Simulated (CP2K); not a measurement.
# CH5NSSi (SMILES NC([SiH3])=S) at GFN1-xTB

Aim: the energy difference between two shapes of CH5NSSi at GFN1-xTB, from 2 runs. The job is set up through an ASE script.

Program for the calculation: CP2K 2026.2.

### 1 The system as given

CH5NSSi: 9 atoms, total charge 0, spin state singlet. As SMILES, `NC([SiH3])=S`. The shape is that of a GFN2-xTB optimisation. This is one conformer, not always the lowest.

Bond lengths: N1–C2 1.338 Å, C2–Si3 1.903 Å, C2–S4 1.644 Å, N1–H5 1.010 Å, N1–H6 1.006 Å, Si3–H7 1.458 Å, Si3–H8 1.458 Å, Si3–H9 1.469 Å. Some angles: N1–C2–Si3 121.0°, N1–C2–S4 120.4°, Si3–C2–S4 118.6°, C2–N1–H5 119.4°, C2–N1–H6 121.6°, C2–Si3–H7 107.5°, C2–Si3–H8 107.5°, C2–Si3–H9 106.7°, H5–N1–H6 119.0°, H7–Si3–H8 112.6°.

### 2 Energy and gradient at GFN1-xTB

File run.py:

```python
import numpy as np
from ase import Atoms
from ase.calculators.cp2k import CP2K

atoms = Atoms(['N', 'C', 'Si', 'S', 'H', 'H', 'H', 'H', 'H'],
              positions=[(-0.239560, 1.386420, -0.626020),
                         (-0.002820, 0.070710, -0.688630),
                         (0.162720, -0.971390, 0.894750),
                         (0.148630, -0.679000, -2.144170),
                         (-0.325600, 1.916260, -1.481360),
                         (-0.338730, 1.863020, 0.254210),
                         (1.494230, -1.564880, 0.891490),
                         (-0.897390, -1.971990, 0.873310),
                         (-0.001470, -0.049130, 2.026410)])
atoms.set_cell([10.4, 11.9, 12.2])
atoms.center()
template = """
&FORCE_EVAL
   METHOD QS
   &DFT
      &QS
         METHOD XTB
         EPS_DEFAULT 1.0E-10
         &XTB
            GFN_TYPE 1
            CHECK_ATOMIC_CHARGES F
         &END XTB
      &END QS
      &POISSON
         PERIODIC NONE
         POISSON_SOLVER ANALYTIC
      &END POISSON
      &SCF
         SCF_GUESS ATOMIC
         EPS_SCF 1.0E-07
         MAX_SCF 100
         ADDED_MOS 8
         &DIAGONALIZATION
            ALGORITHM STANDARD
         &END DIAGONALIZATION
         &MIXING
            METHOD BROYDEN_MIXING
            ALPHA 0.4
            NBUFFER 8
         &END MIXING
         &SMEAR ON
            METHOD FERMI_DIRAC
            ELECTRONIC_TEMPERATURE [K] 300
         &END SMEAR
      &END SCF
      &PRINT
         &MOMENTS
            PERIODIC F
            REFERENCE COM
            MAX_MOMENT 1
         &END MOMENTS
         &MO ON
            ENERGIES T
            OCCUPATION_NUMBERS T
            NDIGITS 6
            &EACH
               QS_SCF 0
            &END EACH
            ADD_LAST NUMERIC
         &END MO
         &HIRSHFELD OFF
         &END HIRSHFELD
      &END PRINT
   &END DFT
   &SUBSYS
   &END SUBSYS
&END FORCE_EVAL
"""
calc = CP2K(command="cp2k.psmp -s", label="mol", inp=template, basis_set=None, basis_set_file=None, potential_file=None, pseudo_potential=None, xc=None, cutoff=None, max_scf=None, charge=None, uks=False,
            force_eval_method=None, print_level="LOW", poisson_solver=None, stress_tensor=False)
atoms.calc = calc
print("E / eV:", round(atoms.get_potential_energy(), 6))
forces = atoms.get_forces()
print(np.array2string(forces, precision=5, suppress_small=True))
print("largest force / (eV/A): %.4f" % np.linalg.norm(forces, axis=1).max())
```

Command:

```
OMP_NUM_THREADS=1 python run.py
```

What it wrote:

```text
E / eV: -368.363581
[[-0.19704  1.10732 -0.15532]
 [ 0.06807 -0.44904  0.90255]
 [-0.01221  0.14884 -0.77435]
 [ 0.09609 -0.52641 -0.13452]
 [ 0.0079  -0.05619  0.14779]
 [ 0.00627 -0.01987 -0.10374]
 [-0.2124  -0.01775  0.0776 ]
 [ 0.20552  0.05629  0.0842 ]
 [ 0.03781 -0.24318 -0.04422]]
largest force / (eV/A): 1.1354
```

mol.out (excerpt; [...] marks lines left out):

```text
CP2K| version string:                                       CP2K version 2026.2
[...]
 GLOBAL| Method name                                                        CP2K
[...]
 GLOBAL| Run type                                                   ENERGY_FORCE
[...]
 *** WARNING in qs_kind_types.F:2330 :: Information provided in the input ***
 *** file regarding BASIS for KIND <N> will be ignored!                   ***
 *** WARNING in qs_kind_types.F:2330 :: Information provided in the input ***
 *** file regarding BASIS for KIND <C> will be ignored!                   ***
 *** WARNING in qs_kind_types.F:2330 :: Information provided in the input ***
 *** file regarding BASIS for KIND <Si> will be ignored!                  ***
 *** WARNING in qs_kind_types.F:2330 :: Information provided in the input ***
 *** file regarding BASIS for KIND <S> will be ignored!                   ***
 *** WARNING in qs_kind_types.F:2330 :: Information provided in the input ***
[... 138 lines left out ...]
  *** SCF run converged in    86 steps ***
[...]
 ENERGY| Total FORCE_EVAL ( QS ) energy [hartree]            -13.537113103558426
[...]
```

It took 1.8 s on 1 thread of Intel Xeon Platinum 8488C (Sapphire Rapids), shared host; peak memory 0.19 GiB.

### 3 The distorted shape

File job.py:

```python
import numpy as np
from ase import Atoms
from ase.calculators.cp2k import CP2K

atoms = Atoms(['N', 'C', 'Si', 'S', 'H', 'H', 'H', 'H', 'H'],
              positions=[(-0.275417, 1.336866, -0.630572),
                         (-0.049237, 0.027547, -0.656396),
                         (0.194880, -0.945829, 0.889079),
                         (0.100629, -0.700985, -2.102335),
                         (-0.317054, 1.862072, -1.516121),
                         (-0.345345, 1.859396, 0.264537),
                         (1.440041, -1.523380, 0.896319),
                         (-0.935004, -1.916807, 0.784844),
                         (-0.009006, -0.113483, 1.976803)])
atoms.set_cell([10.4, 11.8, 12.1])
atoms.center()
inp = """
&FORCE_EVAL
   METHOD QS
   &DFT
      &QS
         METHOD XTB
         EPS_DEFAULT 1.0E-10
         &XTB
            GFN_TYPE 1
            CHECK_ATOMIC_CHARGES F
         &END XTB
      &END QS
      &POISSON
         PERIODIC NONE
         POISSON_SOLVER ANALYTIC
      &END POISSON
      &SCF
         SCF_GUESS ATOMIC
         EPS_SCF 1.0E-07
         MAX_SCF 100
         ADDED_MOS 8
         &DIAGONALIZATION
            ALGORITHM STANDARD
         &END DIAGONALIZATION
         &MIXING
            METHOD BROYDEN_MIXING
            ALPHA 0.4
            NBUFFER 8
         &END MIXING
         &SMEAR ON
            METHOD FERMI_DIRAC
            ELECTRONIC_TEMPERATURE [K] 300
         &END SMEAR
      &END SCF
      &PRINT
         &MOMENTS
            PERIODIC F
            REFERENCE COM
            MAX_MOMENT 1
         &END MOMENTS
         &MO ON
            ENERGIES T
            OCCUPATION_NUMBERS T
            NDIGITS 6
            &EACH
               QS_SCF 0
            &END EACH
            ADD_LAST NUMERIC
         &END MO
         &HIRSHFELD OFF
         &END HIRSHFELD
      &END PRINT
   &END DFT
   &SUBSYS
   &END SUBSYS
&END FORCE_EVAL
"""
cp2k = CP2K(command="cp2k.psmp -s", label="run", inp=inp, basis_set=None, basis_set_file=None, potential_file=None, pseudo_potential=None, xc=None, cutoff=None, max_scf=None, charge=None, uks=False,
            force_eval_method=None, print_level="LOW", poisson_solver=None, stress_tensor=False)
atoms.calc = cp2k
print("E / eV:", round(atoms.get_potential_energy(), 6))
forces = atoms.get_forces()
print(np.array2string(forces, precision=5, suppress_small=True))
print("largest force / (eV/A): %.4f" % np.linalg.norm(forces, axis=1).max())
```

Command:

```
OMP_NUM_THREADS=1 python job.py
```

What it wrote:

```text
E / eV: -368.127315
[[-0.41819  2.71489  0.40108]
 [ 0.19778  0.37794  0.55281]
 [-1.95811 -1.1232  -1.29225]
 [ 0.2035  -1.1394  -0.94981]
 [-0.00882 -0.44135  0.84569]
 [ 0.08346 -0.59704 -1.19506]
 [ 1.43005 -0.80551  0.05029]
 [ 0.64065  0.18335  0.29063]
 [-0.17032  0.83033  1.29662]]
largest force / (eV/A): 2.7760
```

run.out (excerpt; [...] marks lines left out):

```text
CP2K| version string:                                       CP2K version 2026.2
[...]
 GLOBAL| Method name                                                        CP2K
[...]
 GLOBAL| Run type                                                   ENERGY_FORCE
[...]
 *** WARNING in qs_kind_types.F:2330 :: Information provided in the input ***
 *** file regarding BASIS for KIND <N> will be ignored!                   ***
 *** WARNING in qs_kind_types.F:2330 :: Information provided in the input ***
 *** file regarding BASIS for KIND <C> will be ignored!                   ***
 *** WARNING in qs_kind_types.F:2330 :: Information provided in the input ***
 *** file regarding BASIS for KIND <Si> will be ignored!                  ***
 *** WARNING in qs_kind_types.F:2330 :: Information provided in the input ***
 *** file regarding BASIS for KIND <S> will be ignored!                   ***
 *** WARNING in qs_kind_types.F:2330 :: Information provided in the input ***
[... 109 lines left out ...]
  *** SCF run converged in    57 steps ***
[...]
 ENERGY| Total FORCE_EVAL ( QS ) energy [hartree]            -13.528430472623681
[...]
```

Run time: 1.9 s. Hardware: 1 thread of Intel Xeon Platinum 8488C (Sapphire Rapids), shared host; peak memory 0.19 GiB.

### 4 What came out

At GFN1-xTB:

| quantity | value |
| --- | --- |
| first shape: total energy | -13.53711 Eh |
| first shape: dipole moment (from atomic charges alone) | 2.84 D |
| first shape: HOMO energy | -9.99 eV |
| first shape: LUMO energy | -7.80 eV |
| first shape: HOMO–LUMO gap | 2.19 eV |
| first shape: dispersion energy | -8.65 kJ/mol |
| distorted shape: total energy | -13.52843 Eh |
| distorted shape: dipole moment (from atomic charges alone) | 2.91 D |
| distorted shape: HOMO energy | -10.02 eV |
| distorted shape: LUMO energy | -7.79 eV |
| distorted shape: HOMO–LUMO gap | 2.24 eV |
| distorted shape: dispersion energy | -8.72 kJ/mol |
| energy change with the atoms displaced | 0.236 eV |

**Reading.** With the atoms displaced the energy rises by 0.24 eV (5.4 kcal/mol). The first shape isn't relaxed at this level, so the change isn't measured from a minimum. The dipole (first shape) comes from point charges on the atoms alone, without atomic dipoles, so it is partial. The dipole (distorted shape) comes from point charges on the atoms alone, without atomic dipoles, so it is partial.
